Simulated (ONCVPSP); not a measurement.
# Pseudopotential generation for Be: ONCV, PBE

Aim: build the potential from the settings below, then test how well it stands in for the atom: other configurations, scattering, ghost states and the plane-wave cutoff that it needs.

The numbers are computed with ONCVPSP 4.0.1.1 (patched build) (PBE, scalar-relativistic, spin-unpolarised reference atom).

### Step 1. Settings

The settings as typed:

```
element                 : beryllium (Be, Z = 4)
type                    : optimised norm-conserving Vanderbilt (ONCV)
frozen core             : none
valence charge          : 4
reference configuration : 1s2 2s2
partial waves           : 1s+2s: rc 0.75 bohr, ncon 4, nbas 8, qcut 21.3 1/bohr, 2 projectors; p scattering state at 0.17 Ha: rc 0.65 bohr, ncon 4, nbas 8, qcut 13.4 1/bohr, 2 projectors, debl 2.1 Ha; d scattering state at 0.06 Ha: rc 0.65 bohr, ncon 4, nbas 7, qcut 14 1/bohr, 2 projectors, debl 1.7 Ha
local potential         : polynomial inside 0.65 bohr (lpopt 5, dvloc0 0 Ha)
core correction         : not asked for
```

The nodes and maxima of the atom's own shells, from an earlier all-electron run, set the scale for the radii.

All-electron outer shells of the reference configuration (PBE, scalar-relativistic, ld1.x):

```tsv
shell	level (eV)	outermost node (bohr)	outermost maximum (bohr)
1s	-106.21	–	0.27
2s	-5.61	0.59	2.04
2p	-2.02	–	2.28
```

### Step 2. The generation run

File Be.dat:

```
# ATOM AND REFERENCE CONFIGURATION
# atsym  z   nc   nv     iexc    psfile
  Be 4.00    0    2        4      upf
#
#   n    l    f
    1    0    2.00
    2    0    2.00
#
# PSEUDOPOTENTIAL AND OPTIMIZATION
# lmax
    2
#
#   l,   rc,      ep,       ncon, nbas, qcut
    0    0.75    0.00    4    8   21.30
    1    0.65    0.17    4    8   13.40
    2    0.65    0.06    4    7   14.00
#
# LOCAL POTENTIAL
# lloc, lpopt,  rc(5),   dvloc0
    4    5    0.65    0.00
#
# VANDERBILT-KLEINMAN-BYLANDER PROJECTORs
# l, nproj, debl
    0    2    0.40
    1    2    2.10
    2    2    1.70
#
# MODEL CORE CHARGE
# icmod, fcfact, rcfact
    0    0.00    0.00
#
# LOG DERIVATIVE ANALYSIS
# epsh1, epsh2, depsh
   -5.00    5.00    0.04
#
# OUTPUT GRID
# rlmax, drl
    6.00    0.01
#
# TEST CONFIGURATIONS
# ncnf
    4
# nvcnf
#   n    l    f
    2
    1    0    2.00
    2    0    1.00
#
    2
    1    0    2.00
    2    0    0.00
#
    2
    1    0    2.00
    2    0    1.50
#
    3
    1    0    2.00
    2    0    0.00
    2    1    2.00
#
```

Launch:

```console
$ oncvpsp.x < Be.dat > Be.out
```

The output, Be.out (without the consistency checks and plot data):

```text
ONCVPSP  (Optimized Norm-Conservinng Vanderbilt PSeudopotential)
scalar-relativistic version 4.0.1.1, modified

#   n    l    f        energy (Ha)
    1    0    2.00    -3.9032592E+00
    2    0    2.00    -2.0615309E-01

Reference configufation results
  iterations    23
  all-electron total energy (Ha)   -1.46328711D+01

Begin loop to  construct optimized pseudo wave functions
and semi-local pseudopoentials for all angular momenta

Calculating optimized projector #   1

 for l=   0

    Fraction of norm inside rc  0.896753
    Optimizing pswf for qcut=  21.32 a_B^-1,  ecut= 227.25 Ha
    Residual kinetic energy error=  2.20D-09 Ha

    Energy error per electron        Cutoff
         Ha          eV             Ha
         0.01000     0.27211       93.80
         0.00100     0.02721      122.44
         0.00010     0.00272      146.36
         0.00001     0.00027      165.83

Calculating optimized projector #   2

 for l=   0

    Fraction of norm inside rc  0.020224
    Optimizing pswf for qcut=  21.32 a_B^-1,  ecut= 227.25 Ha
    Residual kinetic energy error=  1.08D-08 Ha

    Energy error per electron        Cutoff
         Ha          eV             Ha
         0.01000     0.27211       53.79
         0.00100     0.02721       91.26
         0.00010     0.00272      126.71
         0.00001     0.00027      160.01

   Wellstate for l =  1  n =  2
     eigenvalue =   0.1700
     asymptotic potential =   0.6700
     half-point radius =  2.5309

   Wellstate for l =  1  n =  3
     eigenvalue =   2.2700
     asymptotic potential =   2.7700
     half-point radius =  2.1415

Calculating optimized projector #   1

 for l=   1

    Fraction of norm inside rc  0.030685
    Optimizing pswf for qcut=  13.43 a_B^-1,  ecut=  90.18 Ha
    Residual kinetic energy error=  4.40D-06 Ha

    Energy error per electron        Cutoff
         Ha          eV             Ha
         0.01000     0.27211       14.65
         0.00100     0.02721       37.18
         0.00010     0.00272       63.95
         0.00001     0.00027       82.41

Calculating optimized projector #   2

 for l=   1

    Fraction of norm inside rc  0.057686
    Optimizing pswf for qcut=  13.43 a_B^-1,  ecut=  90.18 Ha
    Residual kinetic energy error=  1.73D-05 Ha

    Energy error per electron        Cutoff
         Ha          eV             Ha
         0.01000     0.27211       23.78
         0.00100     0.02721       49.81
         0.00010     0.00272       74.86
         0.00001     0.00027       95.61

   Wellstate for l =  2  n =  3
     eigenvalue =   0.0600
     asymptotic potential =   0.5600
     half-point radius = 27.6465

   Wellstate for l =  2  n =  4
     eigenvalue =   1.7600
     asymptotic potential =   2.2600
     half-point radius =  3.6542

Calculating optimized projector #   1

 for l=   2

    Fraction of norm inside rc  0.000002
    Optimizing pswf for qcut=  14.01 a_B^-1,  ecut=  98.11 Ha
    Residual kinetic energy error=  3.06D-10 Ha

    Energy error per electron        Cutoff
         Ha          eV             Ha
         0.01000     0.27211        0.23
         0.00100     0.02721        0.64
         0.00010     0.00272        1.81
         0.00001     0.00027        4.25

Calculating optimized projector #   2

 for l=   2

    Fraction of norm inside rc  0.001602
    Optimizing pswf for qcut=  14.01 a_B^-1,  ecut=  98.11 Ha
    Residual kinetic energy error=  1.59D-07 Ha

    Energy error per electron        Cutoff
         Ha          eV             Ha
         0.01000     0.27211        5.28
         0.00100     0.02721       11.98
         0.00010     0.00272       24.68
         0.00001     0.00027       50.73

Construct Vanderbilt / Kleinmman-Bylander projectors

B matrix Hermiticity error, ll=   0
   1   2    1.5580E-04

  Orthonormal projector coefficients -1.6753E+01 -5.0231E+00

B matrix Hermiticity error, ll=   1
   1   2    2.2502E-05

  Orthonormal projector coefficients -1.0617E+01 -2.1375E+00

B matrix Hermiticity error, ll=   2
   1   2    1.9596E-08

  Orthonormal projector coefficients -5.1637E+00 -8.4123E-01

Pseudoatom total energy  -14.509459

Diagnostic tests using Vanderbilt-Kleinman-Bylander pseudopotentials
  1 or more projectors used as specified by nproj input data

   l    rcore       rmatch      e in        delta e   norm test  slope test

   0   0.7525286   0.7753770  -3.9032592  -0.0000054   1.0001104   1.0001074
   0   0.7525286   0.7753770  -0.2061531   0.0000047   1.0000450   1.0000429

   1   0.6518857   0.6716784   0.1700000  -0.0000100   1.0001082   1.0001082
   1   0.6518857   0.6716784   2.2700000   0.0000263   1.0001382   1.0001382

   2   0.6518857   0.6716784   0.0600000  -0.0003489   1.0000970   1.0000970
   2   0.6518857   0.6716784   1.7600000  -0.0003266   1.0001115   1.0001115

 Testing for bound ghosts
   n   l    E NL Schr. Eq   E Basis Diag.   E Cutoff

   1   0       -3.903265       -3.902554    463.70
   2   0       -0.206148        0.725626    463.70

   2   1       -0.074166        1.035293    705.11

 Testing for highly-localized positive-energy ghosts
       l    <radius>/rc     E Basis Diag.   E Cutoff

Test configuration 0

   n   l     f        eae           eps        diff
   1   0  2.0000   -3.90325919   -3.90326462   -5.43D-06
   2   0  2.0000   -0.20615309   -0.20614839    4.70D-06

    Total energies and differences
      AE_ref= -1.46328711D+01  AE_tst= -1.46328711D+01  dif=  0.00D+00
      PS_ref= -1.45094592D+01  PS_tst= -1.45094592D+01  dif= -2.49D-14
      PSP excitation error=  2.49D-14

Test configuration 1

   n   l     f        eae           eps        diff
   1   0  2.0000   -4.32864212   -4.32786338    7.79D-04
   2   0  1.0000   -0.50348368   -0.50344874    3.49D-05

    Total energies and differences
      AE_ref= -1.46328711D+01  AE_tst= -1.42818952D+01  dif=  3.51D-01
      PS_ref= -1.45094592D+01  PS_tst= -1.41584965D+01  dif=  3.51D-01
      PSP excitation error=  1.32D-05

Test configuration 2

   n   l     f        eae           eps        diff
   1   0  2.0000   -4.86129754   -4.85896538    2.33D-03

    Total energies and differences
      AE_ref= -1.46328711D+01  AE_tst= -1.36223199D+01  dif=  1.01D+00
      PS_ref= -1.45094592D+01  PS_tst= -1.34989979D+01  dif=  1.01D+00
      PSP excitation error=  9.00D-05

Test configuration 3

   n   l     f        eae           eps        diff
   1   0  2.0000   -4.10095771   -4.10066067    2.97D-04
   2   0  1.5000   -0.34904321   -0.34902965    1.36D-05

    Total energies and differences
      AE_ref= -1.46328711D+01  AE_tst= -1.44946650D+01  dif=  1.38D-01
      PS_ref= -1.45094592D+01  PS_tst= -1.43712561D+01  dif=  1.38D-01
      PSP excitation error=  3.05D-06

Test configuration 4

   n   l     f        eae           eps        diff
   1   0  2.0000   -4.00010063   -3.99739375    2.71D-03
   2   1  2.0000   -0.10800269   -0.10800030    2.39D-06

    Total energies and differences
      AE_ref= -1.46328711D+01  AE_tst= -1.43663902D+01  dif=  2.66D-01
      PS_ref= -1.45094592D+01  PS_tst= -1.42430656D+01  dif=  2.66D-01
      PSP excitation error=  8.74D-05
```

Wall time 6.1 s (1 thread of Neoverse-N1, shared host).

Partial waves on a coarse radial grid (AE all-electron, PS pseudo):

| r (bohr) | 1s AE | 1s PS |
| --- | --- | --- |
| 0.038 | 0.4789 | 0.3338 |
| 0.075 | 0.8159 | 0.6382 |
| 0.113 | 1.0591 | 0.9120 |
| 0.150 | 1.2163 | 1.1270 |
| 0.188 | 1.3169 | 1.2895 |
| 0.225 | 1.3682 | 1.3892 |
| 0.263 | 1.3854 | 1.4380 |
| 0.300 | 1.3759 | 1.4413 |
| 0.338 | 1.3465 | 1.4108 |
| 0.375 | 1.3039 | 1.3583 |
| 0.413 | 1.2502 | 1.2908 |
| 0.450 | 1.1915 | 1.2189 |
| 0.488 | 1.1272 | 1.1435 |
| 0.525 | 1.0627 | 1.0714 |
| 0.563 | 0.9960 | 0.9999 |
| 0.600 | 0.9317 | 0.9331 |
| 0.638 | 0.8673 | 0.8676 |
| 0.675 | 0.8067 | 0.8067 |
| 0.713 | 0.7470 | 0.7469 |
| 0.750 | 0.6917 | 0.6916 |
| 0.788 | 0.6379 | 0.6378 |
| 0.825 | 0.5885 | 0.5884 |
| 0.863 | 0.5409 | 0.5408 |
| 0.900 | 0.4976 | 0.4975 |
| 0.938 | 0.4560 | 0.4559 |
| 0.975 | 0.4184 | 0.4183 |

### Step 3. Transferability, from the output's test configurations

Excitation and ionisation energies from 1s2 2s2, with the error of the potential.

| valence configuration | charge | ΔE all-electron (eV) | error AE − PS (meV) |
| --- | --- | --- | --- |
| 1s2 2s1 | +1 | 9.551 | +0.4 |
| 1s2 2s0 | +2 | 27.499 | +2.4 |
| 1s2 2s1.5 | +0.5 | 3.761 | +0.1 |
| 1s2 2s0 2p2 | 0 | 7.251 | +2.4 |

### Step 4. Scattering by logarithmic derivatives

Taken from the files of the generation run. The phase is arctan(r·R′/R) of the radial function R, unwrapped, with energies in Ha. A pole is an energy at which the radial function vanishes at the test radius. The pseudo phase is shifted by a multiple of π to meet the all-electron one at the reference energy. Levels narrower than the energy grid can be missing from the poles. The last column is the largest difference on the grid between −0.5 and +0.5 Ha.

```tsv
channel	radius (bohr)	reference (Ha)	poles AE	poles PS	window around the reference with phases within 0.05 rad (Ha)	largest difference near zero (rad)
s	0.76	-0.21	-2.46	-2.46	the whole range	0.000
p	0.66	0.17	none	none	the whole range	0.000
d	0.66	0.06	none	none	the whole range	0.000
```

Phases (rad) along the scan:

```csv
E (Ha),s AE,s PS,d AE,d PS
-4.96,-0.608,-0.608,1.138,1.138
-4.48,-0.931,-0.931,1.127,1.127
-4.00,-1.167,-1.167,1.116,1.116
-3.52,-1.335,-1.335,1.104,1.104
-3.04,-1.458,-1.458,1.091,1.091
-2.56,-1.553,-1.553,1.077,1.077
-2.08,-1.630,-1.630,1.062,1.062
-1.60,-1.696,-1.696,1.047,1.047
-1.12,-1.756,-1.756,1.030,1.030
-0.64,-1.812,-1.812,1.012,1.012
-0.16,-1.867,-1.867,0.992,0.992
0.32,-1.922,-1.922,0.971,0.971
0.80,-1.981,-1.981,0.948,0.948
1.28,-2.044,-2.044,0.923,0.923
1.76,-2.115,-2.115,0.895,0.895
2.24,-2.196,-2.196,0.866,0.866
2.72,-2.291,-2.291,0.833,0.833
3.20,-2.402,-2.402,0.797,0.797
3.68,-2.536,-2.535,0.757,0.757
4.16,-2.693,-2.693,0.714,0.714
4.64,-2.875,-2.874,0.665,0.665
```

### Step 5. Convergence and ghost test

Read off the output, the cutoffs (Ha) at which the residual kinetic energy of the hardest occupied pseudo-wave falls to 1 and 0.1 mHa per electron: 122 Ha and 146 Ha.

The program's own ghost test: no bound ghost flagged; no localised positive-energy state flagged.

Cutoff (Ha) at which the first wave of each channel reaches a given error (Ha per electron):

```
  error      s     p    d
1.0e-02   93.8  14.6  0.2
3.2e-03  108.7  23.9  0.4
1.0e-03  122.4  37.2  0.6
3.2e-04  135.0  51.6  1.2
1.0e-04  146.4  64.0  1.8
3.2e-05  156.6  73.8  2.7
1.0e-05  165.8  82.4  4.3
```

### Step 6. What came out

```
                                                quantity                  value
  cutoffs for 1 and 0.1 mHa per electron, occupied waves      122 Ha and 146 Ha
                                            bound ghosts             none found
                                          GHOST(+) flags     none at low energy
                            largest test error (AE − PS)  +2.4 meV, for 1s2 2s0
largest phase difference near zero energy, channels read              0.000 rad
```

By total energies transferability is very good: the largest error is 2.4 meV on 27.5 eV, for 1s2 2s0. The potential is very hard: the looser tolerance needs 122 Ha. At the looser tolerance the 1s wave is the slowest; 2s needs 91 Ha. The program's ghost test flags no bound state. Near zero energy the phases of the channels with partial waves agree within 0.001 rad. These are tests on the free atom; a crystal test is still owed.
